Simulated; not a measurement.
# RbClO4: the cost of one run

Computed with an electronic-structure code (DFT PBEsol, scalar-relativistic, plane waves, PAW, unless a step's input says otherwise).

## Step 1: The structure to begin with

Symmetry: F-43m, No. 216, cubic system. The conventional cell has a = 7.646 Å, b = 7.646 Å, c = 7.646 Å, α = 90.00°, β = 90.00°, γ = 90.00°. Rb (site symmetry -43m) is surrounded by 12 O at 3.21 Å. Cl (site symmetry -43m) is surrounded by 4 O at 1.46 Å. O (site symmetry 3m) has 1 Cl at 1.46 Å in its first shell of neighbours.

As a file:

```cif
data_structure
_symmetry_space_group_name_H-M 'P 1'
_symmetry_Int_Tables_number 1
_cell_length_a 5.4063
_cell_length_b 5.4063
_cell_length_c 5.4063
_cell_angle_alpha 60.000
_cell_angle_beta 60.000
_cell_angle_gamma 60.000
_cell_volume 111.74
loop_
_atom_site_label
_atom_site_type_symbol
_atom_site_fract_x
_atom_site_fract_y
_atom_site_fract_z
_atom_site_occupancy
Rb1 Rb 0.50000 0.50000 0.50000 1
Cl1 Cl 0.00000 0.00000 0.00000 1
O1 O 0.11014 0.11014 0.11014 1
O2 O 0.66958 0.11014 0.11014 1
O3 O 0.11014 0.11014 0.66958 1
O4 O 0.11014 0.66958 0.11014 1
```

It is the result of an earlier relaxation at this level (volume 18.62 Å³/atom; gap on the mesh: 5.39 eV).

## Step 2: The cell scaled to 0.97 of its volume

File input.yaml:

```yaml
crystal:
  lattice:
    - [0.0, 3.7842483456, 3.7842483456]
    - [3.7842483456, 0.0, 3.7842483456]
    - [3.7842483456, 3.7842483456, 0.0]
  atoms:
    - { symbol: Rb, position: [0.5, 0.5, 0.5] }
    - { symbol: Cl, position: [0.0, 0.0, 0.0] }
    - { symbol: O, position: [0.1101385019, 0.1101385019, 0.1101385019] }
    - { symbol: O, position: [0.6695844942, 0.1101385019, 0.1101385019] }
    - { symbol: O, position: [0.1101385019, 0.1101385019, 0.6695844942] }
    - { symbol: O, position: [0.1101385019, 0.6695844942, 0.1101385019] }
basis:
  ecutwfc: 420
kpoints:
  mp_grid: { grid: [6, 6, 6] }
hamiltonian:
  xc: pbesol
scf:
  occupations: { method: gaussian, width: 0.02 }
output:
  forces: true
  stress: true
  eigenvalues: true
relax:
  adjacent_minimum: "off"
  f_tol: 0.01
  max_steps: 30
```

Command:

```console
dft run input.yaml --threads 1 --pin off --max-ram 2560MiB --backend cpu --events-out ev --progress --plain --runs-dir out
```

Q: Estimate wall time and peak memory on 1 thread of Intel Xeon Platinum 8124M at 3.00GHz (Skylake/Cascade Lake), shared host.

About 15 s, with a peak of 0.41 GiB.
